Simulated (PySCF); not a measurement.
# RhBr₅ (-2): ligand-field states, part 2 of 2

PySCF 2.14.0. Atoms count from 0. The steps go on from the part before.

## 5. Ligand-field states: state-averaged CASSCF (apical angle at 105°) in water

What the job is given:

```
{"job": {"kind": "lf", "basis": {"metal": "x2c-TZVPall", "ligand": "x2c-SVPall"}, "nevpt": true, "solvent": "water", "reuse": true}, "charge": -2, "metal": "Rh", "open_shell": "d6"}
Rh     0.000000     0.000000     0.000000
Br     0.000000     0.000000     2.465000
Br     2.381007     0.000000    -0.637989
Br    -2.381007     0.000000    -0.637989
Br     0.000000     2.381007    -0.637989
Br    -0.000000    -2.381007    -0.637989
```

With the program's defaults for keys left out, this is: state-averaged CASSCF of the metal d shell, SC-NEVPT2 on the averaged canonical orbitals, state-interaction spin-orbit coupling.

The program printed:

```text
basis functions 223, electrons 222, active (6e, 5o)
start from the orbitals of the previous structure
stage 1: DIIS on the effective Fock matrix, level shift 0.30
cycle   1  E = -17797.6272072999  dE = -1.780e+04  max|g| = 1.502e+01
cycle   2  E = -17801.1882622635  dE = -3.561e+00  max|g| = 4.634e-01
cycle   3  E = -17801.4571201584  dE = -2.689e-01  max|g| = 1.806e-01
cycle   4  E = -17801.5041248108  dE = -4.700e-02  max|g| = 9.978e-02
cycle   5  E = -17801.5148737544  dE = -1.075e-02  max|g| = 5.190e-02
cycle   6  E = -17801.5189311771  dE = -4.057e-03  max|g| = 3.314e-02
cycle   7  E = -17801.5205559398  dE = -1.625e-03  max|g| = 1.995e-02
cycle   8  E = -17801.5210584873  dE = -5.025e-04  max|g| = 1.170e-02
cycle   9  E = -17801.5212159845  dE = -1.575e-04  max|g| = 6.629e-03
cycle  10  E = -17801.5212630673  dE = -4.708e-05  max|g| = 3.325e-03
cycle  11  E = -17801.5212794400  dE = -1.637e-05  max|g| = 1.789e-03
cycle  12  E = -17801.5212898991  dE = -1.046e-05  max|g| = 1.000e-03
cycle  13  E = -17801.5212947446  dE = -4.845e-06  max|g| = 5.338e-04
cycle  14  E = -17801.5212957500  dE = -1.005e-06  max|g| = 4.172e-04
cycle  15  E = -17801.5212959194  dE = -1.694e-07  max|g| = 4.200e-04
cycle  16  E = -17801.5212960311  dE = -1.117e-07  max|g| = 4.185e-04
cycle  17  E = -17801.5212961912  dE = -1.601e-07  max|g| = 3.880e-04
cycle  18  E = -17801.5212963483  dE = -1.570e-07  max|g| = 3.296e-04
cycle  19  E = -17801.5212962381  dE =  1.101e-07  max|g| = 3.694e-04
cycle  20  E = -17801.5212960230  dE =  2.151e-07  max|g| = 4.077e-04
cycle  21  E = -17801.5212954301  dE =  5.929e-07  max|g| = 5.213e-04
cycle  22  E = -17801.5212937326  dE =  1.698e-06  max|g| = 6.309e-04
cycle  23  E = -17801.5212885442  dE =  5.188e-06  max|g| = 1.368e-03
cycle  24  E = -17801.5212736959  dE =  1.485e-05  max|g| = 2.238e-03
cycle  25  E = -17801.5212286823  dE =  4.501e-05  max|g| = 3.817e-03
cycle  26  E = -17801.5210947727  dE =  1.339e-04  max|g| = 6.569e-03
stage 2: quasi-Newton rotations from the point of smallest gradient
cycle  28  E = -17801.5212965171  dE = -1.689e-07  max|g| = 5.138e-04
cycle  29  E = -17801.5212970029  dE = -4.857e-07  max|g| = 9.325e-05
cycle  30  E = -17801.5212970212  dE = -1.836e-08  max|g| = 1.963e-05
cycle  31  E = -17801.5212970238  dE = -2.590e-09  max|g| = 1.167e-05
cycle  32  E = -17801.5212970241  dE = -2.401e-10  max|g| = 3.919e-06
converged average energy = -17801.5212970241

 mult deg   label        CASSCF/cm-1   NEVPT2/cm-1
   1   1   1A1                 0.0           0.0
   3   2   3E              -1297.7        2963.7
   1   2   1E               4478.1        8387.4
   3   1   3B2              2313.4       10264.7
   3   1   3A2              3479.2       10318.7
   5   1   5B2              1813.8       14701.6
   1   1   1B2             10554.2       16840.8
   1   1   1B1             11084.9       17794.7
   5   2   5E               3104.8       19090.9
   1   1   1B2             12370.6       19617.8
   3   2   3E              11262.3       21632.3
   3   2   3E              12251.6       22043.2
   3   1   3A2             10835.5       22721.4
   1   1   1A1             15238.6       22919.4
   3   1   3B2             14390.3       25602.0
   5   1   5A1              8587.9       26147.5
   1   1   1A2             15608.9       27148.0
   3   1   3A2             16129.9       27465.0
   3   1   3B2             18393.9       27637.4
   1   2   1E              18657.8       27958.4
   3   1   3A1             17786.3       28805.2
   3   2   3E              16797.9       30131.2
   3   2   3E              18234.9       30318.2
   1   2   1E              19808.4       31079.9
   3   1   3B1             18987.5       32402.2
   1   1   1B2             23664.9       32580.9
   3   2   3E              20150.0       32911.2
   1   2   1E              24810.2       33332.8
   1   1   1A2             23442.9       33781.2
   3   2   3E              22605.2       35376.8
   1   1   1A1             27407.3       35548.6
   3   1   3A1             21604.9       36101.0
   1   1   1B1             25461.9       37971.8
   1   2   1E              28266.4       39360.4
   3   1   3B1             24571.1       39900.1
   5   1   5B1             20794.5       39977.3
   3   1   3B2             25893.1       40488.9
   3   1   3A1             26539.9       40822.3
   1   2   1E              31152.4       41839.6
   1   1   1A1             29783.2       42815.4
   1   1   1B2             30686.8       44255.0
   1   1   1B1             31123.9       44300.8
   3   1   3B1             31883.9       46021.2
   3   1   3A2             32285.7       47325.5
   3   2   3E              33294.1       48103.1
   1   1   1B1             38508.9       49936.5
   3   1   3B1             35707.9       50097.8
   3   1   3A2             38266.3       50850.4
   1   1   1A2             39877.2       51526.7
   3   1   3A1             37593.2       53199.6
   3   2   3E              38108.5       53281.0
   1   1   1A1             38713.5       53741.1
   1   1   1A1             46462.1       54097.0
   3   1   3A2             44620.3       54880.8
   3   1   3B1             42948.2       55444.4
   1   1   1B2             46321.2       55494.5
   1   2   1E              40926.2       55823.0
   3   2   3E              43441.9       55837.0
   1   1   1A1             42003.6       56123.5
   1   1   1B1             43467.4       56887.8

spin-orbit levels / cm-1
      0.00  x1  1A1 0.90 3E 0.10
   2536.18  x1  3E 0.98
   2657.50  x1  3E 0.99
   3113.98  x2  3E 0.95
   3983.68  x1  3E 0.99
   4203.92  x1  3E 0.88 1A1 0.10
   8540.74  x2  1E 0.84 3B2 0.06 3A2 0.06
  10682.61  x1  3A2 0.96
  10694.20  x2  3B2 0.57 3A2 0.42
  10743.47  x1  3B2 0.97
  11102.79  x2  3A2 0.51 3B2 0.34 1E 0.13
  14917.87  x1  5B2 0.96 5E 0.03
  14926.26  x2  5B2 0.96
  14951.10  x1  5B2 0.97
  14954.84  x1  5B2 0.97
  17011.45  x1  1B2 0.94 3E 0.05
  18124.74  x1  1B1 0.95
  18907.88  x2  5E 0.98
  19193.55  x1  5E 0.98
  19279.09  x1  5E 0.95 5B2 0.03
  19449.26  x2  5E 0.93 3A2 0.03
  19511.37  x1  5E 0.88 3A2 0.06
  19853.12  x1  5E 0.97
  19856.25  x2  5E 0.93 3A2 0.05
  19953.06  x1  1B2 0.97
  21309.31  x1  3E 0.70 1A1 0.10 3A2 0.08
  21823.98  x1  3E 0.56 3E 0.40
  21871.49  x2  3E 0.78 3A2 0.08 3E 0.07
  21933.63  x1  3E 0.53 3E 0.42
  22022.07  x1  3E 0.73 3E 0.12 3A2 0.07
```

It took 43 s on 1 thread of AMD EPYC 9R45, shared host; peak memory 0.71 GiB.

Warnings kept with the result: strongly covalent, metal-shell active space is small for this complex.

From this job:

```
             quantity     value
spin-orbit constant ζ  860 cm⁻¹
```

Powder susceptibility:

```
T (K)  χT (cm³ K/mol)  μ(eff)
    2           0.000    0.05
   20           0.004    0.17
  100           0.018    0.38
  300           0.055    0.66
```

## 6. Ligand-field states: state-averaged CASSCF (apical angle at 110°) in water

What the job is given:

```
{"job": {"kind": "lf", "basis": {"metal": "x2c-TZVPall", "ligand": "x2c-SVPall"}, "nevpt": true, "solvent": "water", "reuse": true}, "charge": -2, "metal": "Rh", "open_shell": "d6"}
Rh     0.000000     0.000000     0.000000
Br     0.000000     0.000000     2.465000
Br     2.316342     0.000000    -0.843080
Br    -2.316342     0.000000    -0.843080
Br     0.000000     2.316342    -0.843080
Br    -0.000000    -2.316342    -0.843080
```

Method: state-averaged CASSCF of the metal d shell, SC-NEVPT2 on the averaged canonical orbitals, state-interaction spin-orbit coupling.

The program printed:

```text
basis functions 223, electrons 222, active (6e, 5o)
start from the orbitals of the previous structure
stage 1: DIIS on the effective Fock matrix, level shift 0.30
cycle   1  E = -17800.2661786207  dE = -1.780e+04  max|g| = 8.489e+00
cycle   2  E = -17801.4124292403  dE = -1.146e+00  max|g| = 3.093e-01
cycle   3  E = -17801.4939341244  dE = -8.150e-02  max|g| = 1.183e-01
cycle   4  E = -17801.5070046257  dE = -1.307e-02  max|g| = 4.778e-02
cycle   5  E = -17801.5103471280  dE = -3.343e-03  max|g| = 2.477e-02
cycle   6  E = -17801.5111525773  dE = -8.054e-04  max|g| = 1.358e-02
cycle   7  E = -17801.5115612157  dE = -4.086e-04  max|g| = 7.864e-03
cycle   8  E = -17801.5116694983  dE = -1.083e-04  max|g| = 4.429e-03
cycle   9  E = -17801.5116822901  dE = -1.279e-05  max|g| = 3.172e-03
cycle  10  E = -17801.5117173764  dE = -3.509e-05  max|g| = 1.516e-03
cycle  11  E = -17801.5117271256  dE = -9.749e-06  max|g| = 8.878e-04
cycle  12  E = -17801.5117303059  dE = -3.180e-06  max|g| = 6.401e-04
cycle  13  E = -17801.5117320097  dE = -1.704e-06  max|g| = 5.088e-04
cycle  14  E = -17801.5117321549  dE = -1.452e-07  max|g| = 5.332e-04
cycle  15  E = -17801.5117324050  dE = -2.501e-07  max|g| = 4.849e-04
cycle  16  E = -17801.5117323416  dE =  6.345e-08  max|g| = 5.316e-04
cycle  17  E = -17801.5117322545  dE =  8.712e-08  max|g| = 5.783e-04
cycle  18  E = -17801.5117318856  dE =  3.689e-07  max|g| = 6.657e-04
cycle  19  E = -17801.5117313732  dE =  5.124e-07  max|g| = 7.169e-04
cycle  20  E = -17801.5117299817  dE =  1.391e-06  max|g| = 7.981e-04
cycle  21  E = -17801.5117266098  dE =  3.372e-06  max|g| = 1.121e-03
cycle  22  E = -17801.5117191795  dE =  7.430e-06  max|g| = 1.577e-03
cycle  23  E = -17801.5117009805  dE =  1.820e-05  max|g| = 2.381e-03
cycle  24  E = -17801.5116544442  dE =  4.654e-05  max|g| = 3.748e-03
cycle  25  E = -17801.5115337992  dE =  1.206e-04  max|g| = 6.061e-03
cycle  26  E = -17801.5112240005  dE =  3.098e-04  max|g| = 9.781e-03
stage 2: quasi-Newton rotations from the point of smallest gradient
cycle  28  E = -17801.5117329788  dE = -5.738e-07  max|g| = 6.209e-04
cycle  29  E = -17801.5117336478  dE = -6.690e-07  max|g| = 1.964e-04
cycle  30  E = -17801.5117337132  dE = -6.535e-08  max|g| = 4.343e-05
cycle  31  E = -17801.5117337187  dE = -5.472e-09  max|g| = 2.452e-05
cycle  32  E = -17801.5117337195  dE = -8.258e-10  max|g| = 3.867e-06
converged average energy = -17801.5117337195

 mult deg   label        CASSCF/cm-1   NEVPT2/cm-1
   3   2   3E                  0.0           0.0
   1   1   1A1              2642.4         521.7
   3   1   3A2              3160.9        4015.1
   1   2   1E               5674.5        5318.2
   5   1   5B2              1106.2        9344.2
   3   1   3B2              4353.3        9445.1
   1   1   1B1             10510.9       11210.6
   1   1   1B2             10748.8       11287.8
   5   2   5E               3674.6       16164.5
   1   1   1A1             14432.0       16599.9
   1   1   1B2             13711.4       17843.8
   3   2   3E              11789.5       18191.1
   3   2   3E              13057.6       19342.3
   3   1   3B2             13522.5       20171.6
   5   1   5A1              7140.1       20332.8
   3   1   3A2             14948.0       21574.5
   3   1   3B2             18069.1       22461.0
   3   1   3A2             13321.5       22830.6
   3   1   3A1             16890.0       23111.9
   1   2   1E              18858.1       24053.7
   3   2   3E              17123.2       26724.2
   3   2   3E              18178.4       26834.8
   3   1   3B1             18372.1       26999.7
   1   1   1A2             18088.1       27225.9
   3   2   3E              20417.9       27339.7
   1   1   1B2             23340.5       27464.3
   1   1   1A2             22232.4       27962.2
   1   2   1E              20365.1       28212.6
   1   1   1A1             26561.9       29717.0
   1   2   1E              25425.3       30115.9
   3   1   3A1             20318.0       30258.1
   3   2   3E              20999.3       30365.3
   1   1   1B1             24272.4       32537.4
   1   2   1E              28037.0       33741.5
   3   1   3B2             24214.0       34252.0
   5   1   5B1             19434.0       34542.6
   3   1   3A1             24994.7       34716.7
   3   1   3B1             24716.2       35736.5
   1   2   1E              29942.9       36451.5
   1   1   1A1             29201.6       37969.6
   1   1   1B2             28994.7       37992.0
   1   1   1B1             31390.9       39496.5
   3   1   3A2             30485.4       41101.6
   3   1   3B1             30841.1       41989.0
   3   1   3B1             34623.0       44900.0
   3   2   3E              33090.2       44951.6
   1   1   1A2             38113.9       45208.9
   3   1   3A2             36793.7       45728.8
   1   1   1B1             37681.1       46747.2
   3   1   3A1             35580.4       47030.5
   3   2   3E              37696.6       48267.1
   3   1   3A2             42806.6       48893.3
   1   1   1B2             44737.8       49813.1
   3   2   3E              42769.7       49951.9
   3   1   3B1             42011.8       50195.9
   1   1   1A1             40846.2       50860.6
   1   1   1A1             39867.2       51040.9
   1   1   1B1             42565.6       51354.7
   3   2   3E              41998.3       51516.1
   1   1   1A1             47236.8       51809.9

spin-orbit levels / cm-1
      0.00  x1  3E 0.98
     40.41  x1  3E 0.51 1A1 0.45 3A2 0.03
    105.90  x1  3E 0.99
    526.03  x2  3E 0.94 3A2 0.03
   1432.66  x1  3E 0.99
   2437.16  x1  1A1 0.54 3E 0.42 3A2 0.03
   4723.96  x2  3A2 0.83 1E 0.12 3E 0.05
   4902.86  x1  3A2 0.92 3E 0.06
   6356.83  x2  1E 0.83 3A2 0.14
  10047.87  x1  5B2 0.98
  10055.13  x2  5B2 0.98
  10076.07  x1  5B2 0.98
  10076.59  x1  5B2 0.98
  10282.14  x1  3B2 0.97
  10337.76  x2  3B2 0.96
  12012.23  x1  1B2 0.97
  12040.14  x1  1B1 0.97
  16366.95  x2  5E 0.98
  16661.59  x1  5E 0.97
  16684.31  x1  5E 0.96
  16917.09  x2  5E 0.95
  17035.16  x1  5E 0.92
  17147.48  x1  1A1 0.77 3E 0.21
  17320.19  x1  5E 0.97
  17406.53  x2  5E 0.95
  18215.79  x1  1B2 0.69 3E 0.26
  18860.53  x1  3E 0.97
  18890.22  x2  3E 0.91 5A1 0.03
  18969.19  x1  3E 0.82 5A1 0.10 3B2 0.04
  19148.22  x1  3E 0.73 1A1 0.21
```

Run time: 43 s. Hardware: 1 thread of AMD EPYC 9R45, shared host; peak memory 0.73 GiB.

Warnings kept with the result: strongly covalent, metal-shell active space is small for this complex.

In short:

| quantity | value |
| --- | --- |
| spin-orbit constant ζ | 849 cm⁻¹ |

Powder susceptibility:

```
T (K)  χT (cm³ K/mol)  μ(eff)
    2           0.032    0.51
   20           0.307    1.57
  100           0.813    2.55
  300           1.153    3.04
```

## 7. Ligand field across the series

From the NEVPT2 states (cm⁻¹; the spread is that of the fitted one-electron ligand-field levels):

| step | setting | ground state | next state | orbital spread | Racah B | ζ | μ(eff), 300 K |
| --- | --- | --- | --- | --- | --- | --- | --- |
| 2 | as given | 1A1 | 3E at 6565 | 24486 | 563 | 871 | 0.51 |
| 3 | apical angle at 90 | 1A1 | 3E at 14191 | 26211 | 574 | 891 | 0.42 |
| 4 | apical angle at 95 | 1A1 | 3E at 10337 | 24817 | 578 | 881 | 0.45 |
| 5 | apical angle at 105 | 1A1 | 3E at 2964 | 24128 | 547 | 860 | 0.66 |
| 6 | apical angle at 110 | 3E | 1A1 at 522 | 24230 | 585 | 849 | 3.04 |

## 8. Results

What follows sums up all 2 parts.

| quantity | value |
| --- | --- |
| spin-orbit constant ζ (step 2, state-averaged CASSCF in water) | 871 cm⁻¹ |
| ground multiplicity, μ(eff) at 300 K (step 2, 5 donors at 2.46 Å) | 1, 0.51 μB |
| ground multiplicity, μ(eff) at 300 K (step 3, 5 donors at 2.46 Å) | 1, 0.42 μB |
| ground multiplicity, μ(eff) at 300 K (step 4, 5 donors at 2.46 to 2.47 Å) | 1, 0.45 μB |
| ground multiplicity, μ(eff) at 300 K (step 5, 5 donors at 2.46 Å) | 1, 0.66 μB |
| ground multiplicity, μ(eff) at 300 K (step 6, 5 donors at 2.46 Å) | 3, 3.04 μB |

In step 2 the ground spin is not settled: NEVPT2 puts multiplicity 1 lowest, 6565 cm⁻¹ below multiplicity 3, and CASSCF favours 3. In step 2, χT goes from 0.00 at 2 K to 0.03 cm³ K/mol at 300 K: the ground level is non-magnetic, and only a small temperature-independent term remains. In step 5 the ground spin is not settled: NEVPT2 puts multiplicity 1 lowest, 2964 cm⁻¹ below multiplicity 3, and CASSCF favours 3. In step 6 the ground spin is not settled: NEVPT2 puts multiplicity 3 lowest, 522 cm⁻¹ below multiplicity 1, within the method's error. The spread of the ligand-field levels runs from 24128 cm⁻¹ (apical angle at 105) to 26211 cm⁻¹ (apical angle at 90); μ(eff) at 300 K: 0.42 to 3.04 μB; the ground multiplicity changes (1, 3). The bonding is strongly covalent, and an active space of the metal's shell alone is small for it, so these values are rough.
